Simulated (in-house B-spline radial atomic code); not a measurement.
# Fl¹⁰⁺: binding energies from hole states

Aim: binding energies of the shells of Fl¹⁰⁺, from runs with electrons taken out, set against the orbital energies of the parent.

Program: in-house B-spline radial atomic code version 1. Level of theory: Dirac-Hartree-Fock, average of configuration, Fermi nucleus, basis-set limit. These are calculated values, not measurements, unless marked.

## Step 1: The system

- element: flerovium (Z = 114)
- charge: +10
- electrons: 104
- configuration: [Rn] 5f14 6d4
- Hamiltonian: Dirac-Coulomb
- nucleus: Fermi, rms radius 6.104 fm

Outer shells as boxes (Hund's rule):

[Rn] 5f14 6d4
```
[Rn] core
5f [↑↓][↑↓][↑↓][↑↓][↑↓][↑↓][↑↓]
6d [↑ ][↑ ][↑ ][↑ ][  ]
```

The boxes draw the filling by Hund's rule, which heavy ions in jj coupling don't follow; these runs average over all states of the configuration.

The configuration is taken from the isoelectronic series, and need not be the lowest at this charge.

Input settings:

```ini
Z = 114
electrons = 104.0
configuration = [Rn] 5f14 6d4
hamiltonian = dirac
method = hf
spin_polarised = False
nucleus = fermi
rms_radius = 6.103572572549927
mass_number = 290
atomic_mass = 290.191875
speed_of_light = 137.035999084
```

The reference is known from an earlier run: -49690.371348 hartree in all. Up to eight levels, counted from the top:

```
orbital  occupation  energy (eV)  <r> (bohr)
  5d5/2           6      -477.05      0.5832
  6s1/2           2      -326.53      0.8809
  6p1/2           2      -279.02      0.9243
  5f5/2           6      -265.11      0.6585
  5f7/2           8      -257.44      0.6730
  6p3/2           4      -218.74       1.105
  6d3/2         1.6      -160.20       1.272
  6d5/2         2.4      -154.26       1.326
```

## Step 2: The 4f5/2 hole

In configurations, a minus sign after the shell means j = l − 1/2 and a plus sign j = l + 1/2; the count of electrons follows.

Settings: those of step 1 with these lines changed.

```diff
@@ -1,4 +1,4 @@
 Z = 114
-electrons = 104.0
-configuration = [Rn] 5f14 6d4
+electrons = 103.0
+configuration = 1s2 2s2 2p6 3s2 3p6 3d10 4s2 4p6 4d10 4f-5 4f+8 5s2 5p6 5d10 5f14 6s2 6p6 6d4
 hamiltonian = dirac
```

The program writes no log. Results of the run, from its result record (rounded, main fields):

```text
{
  "status": "converged",
  "iterations": 10,
  "energy [hartree]": {"total": -49643.2194674, "kinetic": 72313.5468866, "nuclear": -138089.5048, "coulomb": 16820.1438079, "exact_exchange": -687.405362292},
  "breit [hartree]": {"gaunt": 95.22367, "retardation": -9.568588, "frequency_dependence": -2.761435},
  "qed [hartree]": {"uehling": -35.48748, "wichmann_kroll": 2.26238},
  "recoil [hartree]": 0.04402384,
  "orbitals [hartree, bohr; first row names the columns]": [
    ["name", "occ", "eps", "<r>"],
    ["1s1/2", 2.0, -7432.4129, 0.0094847],
    ["2s1/2", 2.0, -1538.8931, 0.038859],
    ["2p1/2", 2.0, -1499.8175, 0.029978],
    ["2p3/2", 4.0, -1058.1472, 0.043713],
    ["3s1/2", 2.0, -424.27005, 0.10332],
    ["3p1/2", 2.0, -405.06837, 0.095335],
    ["3p3/2", 4.0, -297.25526, 0.11971],
    ["3d3/2", 4.0, -267.21988, 0.10202],
    ["3d5/2", 6.0, -249.44488, 0.10861],
    ["4s1/2", 2.0, -129.88632, 0.22148],
    ["4p1/2", 2.0, -120.34154, 0.21679],
    ["4p3/2", 4.0, -89.064204, 0.25991],
    ["4d3/2", 4.0, -74.169162, 0.25118],
    ["4d5/2", 6.0, -69.33261, 0.26246],
    ["4f5/2", 5.0, -50.077516, 0.24282],
    ["4f7/2", 8.0, -48.678283, 0.2464],
    ["5s1/2", 2.0, -40.143651, 0.43755],
    ["5p1/2", 2.0, -35.763935, 0.44373],
    ["5p3/2", 4.0, -26.63788, 0.52531],
    ["5d3/2", 4.0, -20.146719, 0.55237],
    ["5d5/2", 6.0, -18.840446, 0.57593],
    ["5f5/2", 6.0, -10.946716, 0.64201],
    ["5f7/2", 8.0, -10.671483, 0.65618],
    ["6s1/2", 2.0, -12.999697, 0.8681],
    ["6p1/2", 2.0, -11.219062, 0.90854],
    ["6p3/2", 4.0, -8.8997606, 1.0814],
    ["6d3/2", 1.6, -6.6716876, 1.2314],
    ["6d5/2", 2.4, -6.4333299, 1.282]
  ],
  "sum_r [bohr^k]": {"-1": 1212.388, "1": 41.5048, "2": 30.80432},
  "energy_minus_base [hartree]": 47.1518804
}
```

Run time: 1.8 s. Hardware: 1 thread, shared host.

energy_minus_base is the energy less that of the reference run.

## Step 3: The 4f7/2 hole

Input settings:

```ini
Z = 114
electrons = 103.0
configuration = 1s2 2s2 2p6 3s2 3p6 3d10 4s2 4p6 4d10 4f-6 4f+7 5s2 5p6 5d10 5f14 6s2 6p6 6d4
hamiltonian = dirac
method = hf
spin_polarised = False
nucleus = fermi
rms_radius = 6.103572572549927
mass_number = 290
atomic_mass = 290.191875
speed_of_light = 137.035999084
```

Main fields:

```text
{
  "status": "converged",
  "iterations": 10,
  "energy [hartree]": {"total": -49644.650064, "kinetic": 72317.571132, "nuclear": -138097.455481, "coulomb": 16822.731814, "exact_exchange": -687.497529158},
  "breit [hartree]": {"gaunt": 95.25381, "retardation": -9.568633, "frequency_dependence": -2.760541},
  "qed [hartree]": {"uehling": -35.48723, "wichmann_kroll": 2.262364},
  "recoil [hartree]": 0.04401953,
  "orbitals [hartree, bohr; first row names the columns]": [
    ["name", "occ", "eps", "<r>"],
    ["1s1/2", 2.0, -7432.341, 0.0094847],
    ["2s1/2", 2.0, -1538.8178, 0.038859],
    ["2p1/2", 2.0, -1499.7444, 0.029978],
    ["2p3/2", 4.0, -1058.0694, 0.043713],
    ["3s1/2", 2.0, -424.20654, 0.10332],
    ["3p1/2", 2.0, -405.05615, 0.095349],
    ["3p3/2", 4.0, -297.15779, 0.11971],
    ["3d3/2", 4.0, -267.27775, 0.10207],
    ["3d5/2", 6.0, -249.29529, 0.10859],
    ["4s1/2", 2.0, -129.86167, 0.2215],
    ["4p1/2", 2.0, -120.42188, 0.21681],
    ["4p3/2", 4.0, -89.005506, 0.25996],
    ["4d3/2", 4.0, -74.32646, 0.25111],
    ["4d5/2", 6.0, -69.20464, 0.26259],
    ["4f5/2", 6.0, -50.126356, 0.24122],
    ["4f7/2", 7.0, -48.605082, 0.24815],
    ["5s1/2", 2.0, -40.140067, 0.43759],
    ["5p1/2", 2.0, -35.776537, 0.44368],
    ["5p3/2", 4.0, -26.631351, 0.5254],
    ["5d3/2", 4.0, -20.159784, 0.55221],
    ["5d5/2", 6.0, -18.829785, 0.57614],
    ["5f5/2", 6.0, -10.967871, 0.64259],
    ["5f7/2", 8.0, -10.655324, 0.65552],
    ["6s1/2", 2.0, -12.999462, 0.86813],
    ["6p1/2", 2.0, -11.220716, 0.90847],
    ["6p3/2", 4.0, -8.8988524, 1.0815],
    ["6d3/2", 1.6, -6.6734351, 1.2312],
    ["6d5/2", 2.4, -6.4318105, 1.2823]
  ],
  "sum_r [bohr^k]": {"-1": 1212.457, "1": 41.50434, "2": 30.80792},
  "energy_minus_base [hartree]": 45.7212838
}
```

Run time: 1.7 s. Hardware: 1 thread, shared host.

## Step 4: The 5s hole

Input settings:

```ini
Z = 114
electrons = 103.0
configuration = 1s2 2s2 2p6 3s2 3p6 3d10 4s2 4p6 4d10 4f14 5s1 5p6 5d10 5f14 6s2 6p6 6d4
hamiltonian = dirac
method = hf
spin_polarised = False
nucleus = fermi
rms_radius = 6.103572572549927
mass_number = 290
atomic_mass = 290.191875
speed_of_light = 137.035999084
```

Main fields:

```text
{
  "status": "converged",
  "iterations": 10,
  "energy [hartree]": {"total": -49652.0954813, "kinetic": 72278.9187608, "nuclear": -138114.773057, "coulomb": 16872.289291, "exact_exchange": -688.530476358},
  "breit [hartree]": {"gaunt": 95.15648, "retardation": -9.555109, "frequency_dependence": -2.761399},
  "qed [hartree]": {"uehling": -35.42965, "wichmann_kroll": 2.25906},
  "recoil [hartree]": 0.0439878,
  "orbitals [hartree, bohr; first row names the columns]": [
    ["name", "occ", "eps", "<r>"],
    ["1s1/2", 2.0, -7431.7828, 0.0094846],
    ["2s1/2", 2.0, -1537.9874, 0.038857],
    ["2p1/2", 2.0, -1499.001, 0.029975],
    ["2p3/2", 4.0, -1057.2336, 0.043708],
    ["3s1/2", 2.0, -423.17331, 0.10333],
    ["3p1/2", 2.0, -404.04844, 0.095344],
    ["3p3/2", 4.0, -296.18865, 0.11973],
    ["3d3/2", 4.0, -266.25784, 0.10207],
    ["3d5/2", 6.0, -248.35969, 0.10863],
    ["4s1/2", 2.0, -129.08512, 0.22206],
    ["4p1/2", 2.0, -119.65005, 0.21719],
    ["4p3/2", 4.0, -88.440259, 0.26044],
    ["4d3/2", 4.0, -73.684712, 0.25186],
    ["4d5/2", 6.0, -68.718297, 0.26332],
    ["4f5/2", 6.0, -49.407629, 0.24245],
    ["4f7/2", 8.0, -47.955392, 0.24776],
    ["5s1/2", 1.0, -40.013681, 0.44052],
    ["5p1/2", 2.0, -35.420323, 0.44551],
    ["5p3/2", 4.0, -26.403987, 0.52807],
    ["5d3/2", 4.0, -20.030921, 0.55501],
    ["5d5/2", 6.0, -18.72789, 0.57885],
    ["5f5/2", 6.0, -10.900695, 0.64686],
    ["5f7/2", 8.0, -10.607427, 0.66057],
    ["6s1/2", 2.0, -12.95544, 0.86925],
    ["6p1/2", 2.0, -11.198584, 0.91031],
    ["6p3/2", 4.0, -8.8771492, 1.0838],
    ["6d3/2", 1.6, -6.6592766, 1.234],
    ["6d5/2", 2.4, -6.4194986, 1.285]
  ],
  "sum_r [bohr^k]": {"-1": 1212.607, "1": 41.46771, "2": 30.88336},
  "energy_minus_base [hartree]": 38.2758665
}
```

It took 1.8 s on 1 thread, shared host.

## Step 5: The 5p1/2 hole

Input settings:

```ini
Z = 114
electrons = 103.0
configuration = 1s2 2s2 2p6 3s2 3p6 3d10 4s2 4p6 4d10 4f14 5s2 5p-1 5p+4 5d10 5f14 6s2 6p6 6d4
hamiltonian = dirac
method = hf
spin_polarised = False
nucleus = fermi
rms_radius = 6.103572572549927
mass_number = 290
atomic_mass = 290.191875
speed_of_light = 137.035999084
```

Main fields:

```text
{
  "status": "converged",
  "iterations": 10,
  "energy [hartree]": {"total": -49656.4462116, "kinetic": 72285.0345814, "nuclear": -138125.321895, "coulomb": 16872.6718358, "exact_exchange": -688.830734225},
  "breit [hartree]": {"gaunt": 95.10413, "retardation": -9.553984, "frequency_dependence": -2.765943},
  "qed [hartree]": {"uehling": -35.46628, "wichmann_kroll": 2.260799},
  "recoil [hartree]": 0.04415732,
  "orbitals [hartree, bohr; first row names the columns]": [
    ["name", "occ", "eps", "<r>"],
    ["1s1/2", 2.0, -7431.8908, 0.0094845],
    ["2s1/2", 2.0, -1538.038, 0.038855],
    ["2p1/2", 2.0, -1498.9863, 0.029976],
    ["2p3/2", 4.0, -1057.2545, 0.043708],
    ["3s1/2", 2.0, -423.20324, 0.10332],
    ["3p1/2", 2.0, -404.00831, 0.095355],
    ["3p3/2", 4.0, -296.18996, 0.11973],
    ["3d3/2", 4.0, -266.24397, 0.10207],
    ["3d5/2", 6.0, -248.35685, 0.10863],
    ["4s1/2", 2.0, -129.12711, 0.22185],
    ["4p1/2", 2.0, -119.58233, 0.21741],
    ["4p3/2", 4.0, -88.447834, 0.26052],
    ["4d3/2", 4.0, -73.652207, 0.25178],
    ["4d5/2", 6.0, -68.716629, 0.26337],
    ["4f5/2", 6.0, -49.383866, 0.24241],
    ["4f7/2", 8.0, -47.947194, 0.24779],
    ["5s1/2", 2.0, -39.77644, 0.43915],
    ["5p1/2", 1.0, -35.639636, 0.44709],
    ["5p3/2", 4.0, -26.493106, 0.52741],
    ["5d3/2", 4.0, -19.933723, 0.55607],
    ["5d5/2", 6.0, -18.75257, 0.57849],
    ["5f5/2", 6.0, -10.870102, 0.64793],
    ["5f7/2", 8.0, -10.615537, 0.66027],
    ["6s1/2", 2.0, -12.974641, 0.86986],
    ["6p1/2", 2.0, -11.177148, 0.90996],
    ["6p3/2", 4.0, -8.8848332, 1.0833],
    ["6d3/2", 1.6, -6.6513188, 1.235],
    ["6d5/2", 2.4, -6.4218356, 1.2846]
  ],
  "sum_r [bohr^k]": {"-1": 1212.701, "1": 41.4644, "2": 30.87974},
  "energy_minus_base [hartree]": 33.9251363
}
```

Wall time 1.8 s (1 thread, shared host).

## Step 6: The 5p3/2 hole

Input settings:

```ini
Z = 114
electrons = 103.0
configuration = 1s2 2s2 2p6 3s2 3p6 3d10 4s2 4p6 4d10 4f14 5s2 5p-2 5p+3 5d10 5f14 6s2 6p6 6d4
hamiltonian = dirac
method = hf
spin_polarised = False
nucleus = fermi
rms_radius = 6.103572572549927
mass_number = 290
atomic_mass = 290.191875
speed_of_light = 137.035999084
```

Main fields:

```text
{
  "status": "converged",
  "iterations": 10,
  "energy [hartree]": {"total": -49665.33704, "kinetic": 72327.2097479, "nuclear": -138190.231906, "coulomb": 16886.8636889, "exact_exchange": -689.17857125},
  "breit [hartree]": {"gaunt": 95.1926, "retardation": -9.555316, "frequency_dependence": -2.747612},
  "qed [hartree]": {"uehling": -35.48411, "wichmann_kroll": 2.26213},
  "recoil [hartree]": 0.04400201,
  "orbitals [hartree, bohr; first row names the columns]": [
    ["name", "occ", "eps", "<r>"],
    ["1s1/2", 2.0, -7431.4742, 0.0094847],
    ["2s1/2", 2.0, -1537.7715, 0.038856],
    ["2p1/2", 2.0, -1498.7552, 0.029975],
    ["2p3/2", 4.0, -1056.9894, 0.04371],
    ["3s1/2", 2.0, -422.9812, 0.10333],
    ["3p1/2", 2.0, -403.8326, 0.095346],
    ["3p3/2", 4.0, -295.96411, 0.11975],
    ["3d3/2", 4.0, -266.04095, 0.10207],
    ["3d5/2", 6.0, -248.1396, 0.10864],
    ["4s1/2", 2.0, -128.93195, 0.22192],
    ["4p1/2", 2.0, -119.46458, 0.21723],
    ["4p3/2", 4.0, -88.250514, 0.26091],
    ["4d3/2", 4.0, -73.505787, 0.252],
    ["4d5/2", 6.0, -68.536204, 0.26349],
    ["4f5/2", 6.0, -49.22159, 0.24261],
    ["4f7/2", 8.0, -47.7665, 0.24792],
    ["5s1/2", 2.0, -39.72573, 0.43902],
    ["5p1/2", 2.0, -35.457089, 0.44564],
    ["5p3/2", 3.0, -26.448158, 0.53026],
    ["5d3/2", 4.0, -19.983823, 0.55568],
    ["5d5/2", 6.0, -18.616626, 0.58007],
    ["5f5/2", 6.0, -10.861819, 0.64868],
    ["5f7/2", 8.0, -10.548489, 0.66301],
    ["6s1/2", 2.0, -12.95399, 0.87126],
    ["6p1/2", 2.0, -11.190663, 0.9113],
    ["6p3/2", 4.0, -8.869189, 1.0827],
    ["6d3/2", 1.6, -6.6560721, 1.2348],
    ["6d5/2", 2.4, -6.4126632, 1.2863]
  ],
  "sum_r [bohr^k]": {"-1": 1213.271, "1": 41.43581, "2": 30.87749},
  "energy_minus_base [hartree]": 25.0343079
}
```

Run time: 1.8 s. Hardware: 1 thread, shared host.

## Step 7: The 5d3/2 hole

Input settings:

```ini
Z = 114
electrons = 103.0
configuration = 1s2 2s2 2p6 3s2 3p6 3d10 4s2 4p6 4d10 4f14 5s2 5p6 5d-3 5d+6 5f14 6s2 6p6 6d4
hamiltonian = dirac
method = hf
spin_polarised = False
nucleus = fermi
rms_radius = 6.103572572549927
mass_number = 290
atomic_mass = 290.191875
speed_of_light = 137.035999084
```

Main fields:

```text
{
  "status": "converged",
  "iterations": 10,
  "energy [hartree]": {"total": -49671.7596594, "kinetic": 72334.4223216, "nuclear": -138206.678287, "coulomb": 16890.2637562, "exact_exchange": -689.767449649},
  "breit [hartree]": {"gaunt": 95.22107, "retardation": -9.563365, "frequency_dependence": -2.759404},
  "qed [hartree]": {"uehling": -35.48388, "wichmann_kroll": 2.262149},
  "recoil [hartree]": 0.04403315,
  "orbitals [hartree, bohr; first row names the columns]": [
    ["name", "occ", "eps", "<r>"],
    ["1s1/2", 2.0, -7431.3522, 0.0094847],
    ["2s1/2", 2.0, -1537.7237, 0.038857],
    ["2p1/2", 2.0, -1498.6709, 0.029976],
    ["2p3/2", 4.0, -1056.9609, 0.043709],
    ["3s1/2", 2.0, -422.95284, 0.10332],
    ["3p1/2", 2.0, -403.78847, 0.095346],
    ["3p3/2", 4.0, -295.94228, 0.11974],
    ["3d3/2", 4.0, -265.9855, 0.10208],
    ["3d5/2", 6.0, -248.1115, 0.10863],
    ["4s1/2", 2.0, -128.90862, 0.22189],
    ["4p1/2", 2.0, -119.40399, 0.21726],
    ["4p3/2", 4.0, -88.2409, 0.26065],
    ["4d3/2", 4.0, -73.430454, 0.25231],
    ["4d5/2", 6.0, -68.50789, 0.26351],
    ["4f5/2", 6.0, -49.167517, 0.2426],
    ["4f7/2", 8.0, -47.731357, 0.24795],
    ["5s1/2", 2.0, -39.788613, 0.43936],
    ["5p1/2", 2.0, -35.33744, 0.44547],
    ["5p3/2", 4.0, -26.421621, 0.52802],
    ["5d3/2", 3.0, -19.96751, 0.55484],
    ["5d5/2", 6.0, -18.68559, 0.57969],
    ["5f5/2", 6.0, -10.765816, 0.65079],
    ["5f7/2", 8.0, -10.565025, 0.66277],
    ["6s1/2", 2.0, -12.955569, 0.87112],
    ["6p1/2", 2.0, -11.168904, 0.91258],
    ["6p3/2", 4.0, -8.876589, 1.0845],
    ["6d3/2", 1.6, -6.6426288, 1.2381],
    ["6d5/2", 2.4, -6.4150503, 1.2861]
  ],
  "sum_r [bohr^k]": {"-1": 1213.415, "1": 41.42242, "2": 30.86359},
  "energy_minus_base [hartree]": 18.6116885
}
```

Wall time 1.7 s (1 thread, shared host).

## Step 8: The 5d5/2 hole

Input settings:

```ini
Z = 114
electrons = 103.0
configuration = 1s2 2s2 2p6 3s2 3p6 3d10 4s2 4p6 4d10 4f14 5s2 5p6 5d-4 5d+5 5f14 6s2 6p6 6d4
hamiltonian = dirac
method = hf
spin_polarised = False
nucleus = fermi
rms_radius = 6.103572572549927
mass_number = 290
atomic_mass = 290.191875
speed_of_light = 137.035999084
```

Main fields:

```text
{
  "status": "converged",
  "iterations": 10,
  "energy [hartree]": {"total": -49673.0257656, "kinetic": 72338.2882339, "nuclear": -138214.946306, "coulomb": 16893.4999683, "exact_exchange": -689.867661737},
  "breit [hartree]": {"gaunt": 95.23707, "retardation": -9.563449, "frequency_dependence": -2.758385},
  "qed [hartree]": {"uehling": -35.48362, "wichmann_kroll": 2.262134},
  "recoil [hartree]": 0.04402713,
  "orbitals [hartree, bohr; first row names the columns]": [
    ["name", "occ", "eps", "<r>"],
    ["1s1/2", 2.0, -7431.2778, 0.0094847],
    ["2s1/2", 2.0, -1537.6601, 0.038857],
    ["2p1/2", 2.0, -1498.6201, 0.029976],
    ["2p3/2", 4.0, -1056.8869, 0.04371],
    ["3s1/2", 2.0, -422.90678, 0.10333],
    ["3p1/2", 2.0, -403.7489, 0.095346],
    ["3p3/2", 4.0, -295.89416, 0.11974],
    ["3d3/2", 4.0, -265.96302, 0.10207],
    ["3d5/2", 6.0, -248.0523, 0.10864],
    ["4s1/2", 2.0, -128.8684, 0.2219],
    ["4p1/2", 2.0, -119.38823, 0.21723],
    ["4p3/2", 4.0, -88.19655, 0.26067],
    ["4d3/2", 4.0, -73.430092, 0.25202],
    ["4d5/2", 6.0, -68.446983, 0.26382],
    ["4f5/2", 6.0, -49.143564, 0.24264],
    ["4f7/2", 8.0, -47.684491, 0.24796],
    ["5s1/2", 2.0, -39.768104, 0.43942],
    ["5p1/2", 2.0, -35.435817, 0.44593],
    ["5p3/2", 4.0, -26.337562, 0.52813],
    ["5d3/2", 4.0, -19.967912, 0.55603],
    ["5d5/2", 5.0, -18.65926, 0.57928],
    ["5f5/2", 6.0, -10.838484, 0.64962],
    ["5f7/2", 8.0, -10.49005, 0.66451],
    ["6s1/2", 2.0, -12.948511, 0.87147],
    ["6p1/2", 2.0, -11.182987, 0.91182],
    ["6p3/2", 4.0, -8.8695545, 1.0852],
    ["6d3/2", 1.6, -6.6528697, 1.2355],
    ["6d5/2", 2.4, -6.4057885, 1.2885]
  ],
  "sum_r [bohr^k]": {"-1": 1213.488, "1": 41.41351, "2": 30.85958},
  "energy_minus_base [hartree]": 17.3455823
}
```

Run time: 1.7 s. Hardware: 1 thread, shared host.

## Step 9: Results

| hole | ΔSCF (eV) | −ε of the parent (eV) | −ε less ΔSCF (eV) |
| --- | --- | --- | --- |
| 4f5/2 | 1283.07 | 1301.98 | 18.91 |
| 4f7/2 | 1244.14 | 1262.55 | 18.41 |
| 5s | 1041.54 | 1049.71 | 8.17 |
| 5p1/2 | 923.15 | 931.17 | 8.02 |
| 5p3/2 | 681.22 | 687.19 | 5.97 |
| 5d3/2 | 506.45 | 511.97 | 5.52 |
| 5d5/2 | 472.00 | 477.05 | 5.06 |

Koopmans' values overshoot, as they freeze the orbitals; relaxation lowers the cost by 18.9 eV for 4f5/2 and 5.06 eV for 5d5/2. The spin-orbit splitting of the 4f hole is 38.93 eV. Two partly filled shells share a symmetry and can mix in the average, which may lower the energy, in these hole states: 5d3/2; 5d5/2. Values are for the free ion, measured from the vacuum level.
